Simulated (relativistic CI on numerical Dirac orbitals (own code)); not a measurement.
# Ts¹⁰²⁺: one ion under different settings

Aim: see what numerical and physical settings do to the SCF, the total energy and the lowest levels of Ts¹⁰²⁺.

Method: Dirac-Coulomb-Breit CI, KLI orbitals optimised for each configuration, model QED (radiative potential, 1s self-energy scaled to tabulated hydrogen-like ionisation energies), numerical settings as typed. Code: relativistic CI on numerical Dirac orbitals (own code) version 3.

## (1) What is computed

| Item | Value |
| --- | --- |
| ion | Ts¹⁰²⁺ (Ts CIII) |
| nuclear charge | 117 |
| electrons | 15 |
| isotope | A = 294 |

## (2) Usual settings

The run's settings:

```ini
atom Ts  Z=117  charge=102  electrons=15
nucleus A=294  rms_radius_fm=6.1289
hamiltonian dirac-coulomb  breit=on  qed=on  c_scale=1
orbitals kli  potential=per-configuration
slater_scale 1
correlation none
mixing on
grid step=0.0125 r_max=2
scf mixing=0.4 start=green max_iterations=150 tolerance=2e-08 node_fill=0.05
configurations
  [Ne] 3s2 3p3
end
```

Command:

```
$ python run_levels.py task.json out
```

The settings of every run stand in task.json; they run in order.

The program writes no log. Results of the run, from its result record (rounded, main fields):

```text
{
  "status": "converged",
  "levels [i, E_cm, J2, conf, term, w_term, w_jj]": [
    [0, 0, 3, "3p3", "2P*", 0.4974, 1],
    [1, 30991396, 3, "3p3", "4S*", 0.5555, 1],
    [2, 31125800, 5, "3p3", "2D*", 1, 1],
    [3, 31385216, 1, "3p3", "2P*", 1, 1],
    [4, 62501737, 3, "3p3", "2P*", 0.5026, 1]
  ],
  "total_energy [Ha]": -36970.989246,
  "n_levels_all": 5,
  "overlap": 3.92446e-11,
  "scf_iterations": [8],
  "orbital_energies [Ha]": {"1s": -8372.1, "2s": -2066.3, "2p1/2": -2038.55, "2p3/2": -1514.15, "3s": -813.232, "3p1/2": -801.872, "3p3/2": -657.274},
  "configurations [conf, odd, states, E_av_Ha, breit_Ha, qed_Ha]": [
    ["3p3", 1, 20, -36967.30585, 74.17, 64.19]
  ],
  "scf_steps of the first configuration [iteration, E_Ha, residual, outer_eigenvalue_Ha]": [
    [1, -36903.73874, 6.77, -773.5],
    [2, -36944.93001, 4.03, -724.8],
    [3, -36967.31038, 0.0707, -657.4],
    [4, -36967.30369, 0.0116, -657.4],
    [5, -36967.30584, 0.000161, -657.3],
    [6, -36967.30585, 1.85e-05, -657.3],
    [7, -36967.30585, 3.31e-07, -657.3],
    [8, -36967.30585, 9.77e-09, -657.3]
  ]
}
```

Run time: 0.062 s. Hardware: 1 thread of Neoverse-N1, shared host.

## (3) Tolerance 1e-05

Changes to the settings of step 2:

```diff
@@ -8,3 +8,3 @@
 grid step=0.0125 r_max=2
-scf mixing=0.4 start=green max_iterations=150 tolerance=2e-08 node_fill=0.05
+scf mixing=0.4 start=green max_iterations=150 tolerance=1e-05 node_fill=0.05
 configurations
```

Result record:

```text
{
  "status": "converged",
  "levels [i, E_cm, J2, conf, term, w_term]": [
    [0, 0, 3, "3p3", "2P*", 0.4974],
    [1, 30991396, 3, "3p3", "4S*", 0.5555],
    [2, 31125800, 5, "3p3", "2D*", 1],
    [3, 31385216, 1, "3p3", "2P*", 1],
    [4, 62501737, 3, "3p3", "2P*", 0.5026]
  ],
  "total_energy [Ha]": -36970.989246,
  "n_levels_all": 5,
  "overlap": 3.92437e-11,
  "scf_iterations": [7],
  "orbital_energies [Ha]": {"1s": -8372.1, "2s": -2066.3, "2p1/2": -2038.55, "2p3/2": -1514.15, "3s": -813.232, "3p1/2": -801.872, "3p3/2": -657.274},
  "configurations [conf, odd, states, E_av_Ha, breit_Ha, qed_Ha]": [
    ["3p3", 1, 20, -36967.30585, 74.17, 64.19]
  ],
  "scf_steps of the first configuration [iteration, E_Ha, residual, outer_eigenvalue_Ha]": [
    [1, -36903.73874, 6.77, -773.5],
    [2, -36944.93001, 4.03, -724.8],
    [3, -36967.31038, 0.0707, -657.4],
    [4, -36967.30369, 0.0116, -657.4],
    [5, -36967.30584, 0.000161, -657.3],
    [6, -36967.30585, 1.85e-05, -657.3],
    [7, -36967.30585, 3.31e-07, -657.3]
  ]
}
```

It took 0.062 s on 1 thread of Neoverse-N1, shared host.

## (4) Slater scale 0.5, Breit term off

The run's settings:

```ini
atom Ts  Z=117  charge=102  electrons=15
nucleus A=294  rms_radius_fm=6.1289
hamiltonian dirac-coulomb  breit=off  qed=on  c_scale=1
orbitals kli  potential=per-configuration
slater_scale 0.5
correlation none
mixing on
grid step=0.0125 r_max=2
scf mixing=0.4 start=green max_iterations=150 tolerance=2e-08 node_fill=0.05
configurations
  [Ne] 3s2 3p3
end
```

Result record:

```text
{
  "status": "converged",
  "levels [i, E_cm, J2, conf, term, w_term]": [
    [0, 0, 3, "3p3", "2P*", 0.4987],
    [1, 31405813, 3, "3p3", "4S*", 0.5555],
    [2, 31484963, 5, "3p3", "2D*", 1],
    [3, 31596825, 1, "3p3", "2P*", 1],
    [4, 63119722, 3, "3p3", "2P*", 0.5013]
  ],
  "total_energy [Ha]": -37046.689259,
  "n_levels_all": 5,
  "overlap": 3.92446e-11,
  "scf_iterations": [8],
  "orbital_energies [Ha]": {"1s": -8372.1, "2s": -2066.3, "2p1/2": -2038.55, "2p3/2": -1514.15, "3s": -813.232, "3p1/2": -801.872, "3p3/2": -657.274},
  "configurations [conf, odd, states, E_av_Ha, breit_Ha, qed_Ha]": [
    ["3p3", 1, 20, -36967.30585, 0, 64.19]
  ],
  "scf_steps of the first configuration [iteration, E_Ha, residual, outer_eigenvalue_Ha]": [
    [1, -36903.73874, 6.77, -773.5],
    [2, -36944.93001, 4.03, -724.8],
    [3, -36967.31038, 0.0707, -657.4],
    [4, -36967.30369, 0.0116, -657.4],
    [5, -36967.30584, 0.000161, -657.3],
    [6, -36967.30585, 1.85e-05, -657.3],
    [7, -36967.30585, 3.31e-07, -657.3],
    [8, -36967.30585, 9.77e-09, -657.3]
  ]
}
```

Run time: 0.061 s. Hardware: 1 thread of Neoverse-N1, shared host.

## (5) Grid step 0.03, potential mixing 0.1

The run's settings:

```ini
atom Ts  Z=117  charge=102  electrons=15
nucleus A=294  rms_radius_fm=6.1289
hamiltonian dirac-coulomb  breit=on  qed=on  c_scale=1
orbitals kli  potential=per-configuration
slater_scale 1
correlation none
mixing on
grid step=0.03 r_max=2
scf mixing=0.1 start=green max_iterations=150 tolerance=2e-08 node_fill=0.05
configurations
  [Ne] 3s2 3p3
end
```

Result record:

```text
{
  "status": "converged",
  "levels [i, E_cm, J2, conf, term, w_term]": [
    [0, 0, 3, "3p3", "2P*", 0.4974],
    [1, 30991392, 3, "3p3", "4S*", 0.5555],
    [2, 31125795, 5, "3p3", "2D*", 1],
    [3, 31385212, 1, "3p3", "2P*", 1],
    [4, 62501729, 3, "3p3", "2P*", 0.5026]
  ],
  "total_energy [Ha]": -36970.988901,
  "n_levels_all": 5,
  "overlap": 6.37381e-10,
  "scf_iterations": [10],
  "orbital_energies [Ha]": {"1s": -8372.1, "2s": -2066.3, "2p1/2": -2038.55, "2p3/2": -1514.15, "3s": -813.232, "3p1/2": -801.872, "3p3/2": -657.274},
  "configurations [conf, odd, states, E_av_Ha, breit_Ha, qed_Ha]": [
    ["3p3", 1, 20, -36967.30498, 74.17, 64.19]
  ],
  "scf_steps of the first configuration [iteration, E_Ha, residual, outer_eigenvalue_Ha]": [
    [1, -36903.73786, 6.77, -773.5],
    [2, -36915.89266, 6.09, -761.1],
    [3, -36967.30114, 0.109, -657.5],
    [4, -36967.30869, 0.0775, -657.7],
    [5, -36967.30492, 0.000245, -657.3],
    [6, -36967.3049, 0.000307, -657.3],
    [7, -36967.30498, 2.03e-06, -657.3],
    [8, -36967.30498, 8.04e-07, -657.3],
    [9, -36967.30498, 2.12e-08, -657.3],
    [10, -36967.30498, 2.12e-09, -657.3]
  ]
}
```

Run time: 0.035 s. Hardware: 1 thread of Neoverse-N1, shared host.

## (6) Tolerance 0.05

Changes to the settings of step 5:

```diff
@@ -7,4 +7,4 @@
 mixing on
-grid step=0.03 r_max=2
-scf mixing=0.1 start=green max_iterations=150 tolerance=2e-08 node_fill=0.05
+grid step=0.0125 r_max=2
+scf mixing=0.4 start=green max_iterations=57 tolerance=0.05 node_fill=0.05
 configurations
```

Result record:

```text
{
  "status": "converged",
  "levels [i, E_cm, J2, conf, term, w_term]": [
    [0, 0, 3, "3p3", "2P*", 0.4974],
    [1, 30990689, 3, "3p3", "4S*", 0.5555],
    [2, 31125101, 5, "3p3", "2D*", 1],
    [3, 31384562, 1, "3p3", "2P*", 1],
    [4, 62500412, 3, "3p3", "2P*", 0.5026]
  ],
  "total_energy [Ha]": -36970.96687,
  "n_levels_all": 5,
  "overlap": 3.92485e-11,
  "scf_iterations": [4],
  "orbital_energies [Ha]": {"1s": -8372.95, "2s": -2066.73, "2p1/2": -2039.07, "2p3/2": -1514.52, "3s": -813.406, "3p1/2": -802.073, "3p3/2": -657.422},
  "configurations [conf, odd, states, E_av_Ha, breit_Ha, qed_Ha]": [
    ["3p3", 1, 20, -36967.30369, 74.18, 64.19]
  ],
  "scf_steps of the first configuration [iteration, E_Ha, residual, outer_eigenvalue_Ha]": [
    [1, -36903.73874, 6.77, -773.5],
    [2, -36944.93001, 4.03, -724.8],
    [3, -36967.31038, 0.0707, -657.4],
    [4, -36967.30369, 0.0116, -657.4]
  ]
}
```

Run time: 0.059 s. Hardware: 1 thread of Neoverse-N1, shared host.

This setting is unsound; the numbers are not properties of the ion.

## (7) Comparison

| setting | total energy less usual (Ha) | largest shift of a level among the lowest eight of both runs, same label and place (cm⁻¹) | SCF iterations | time | lowest level | kind of change |
| --- | --- | --- | --- | --- | --- | --- |
| usual | 0 | 0 | 8 | 0.062 s | 3p3 [3p3/2] J=3/2° | - |
| tolerance 1e-05 | -6.46e-07 | 0.0135 | 7 | 0.062 s | 3p3 [3p3/2] J=3/2° | numerical |
| Slater scale 0.5, Breit term off | -75.7 | 618000 | 8 | 0.061 s | 3p3 [3p3/2] J=3/2° | model term |
| grid step 0.03, potential mixing 0.1 | 0.000345 | 8.25 | 10 | 0.035 s | 3p3 [3p3/2] J=3/2° | numerical |
| tolerance 0.05 | 0.0224 | 1320 | 4 | 0.059 s | 3p3 [3p3/2] J=3/2° | unsound |

## (8) What came out

```
                    quantity               value
lowest level, usual settings  3p3 [3p3/2] J=3/2°
                total energy      -36970.9892 Ha
            first excitation          3842.44 eV
```

Among the runs whose levels can be followed, they move most under «Slater scale 0.5, Breit term off» (model term), by up to 618000 cm⁻¹. No visible change in the result comes from «tolerance 1e-05». Only the listed configurations are in the model. The first configuration was taken from a lighter ion with as many electrons.
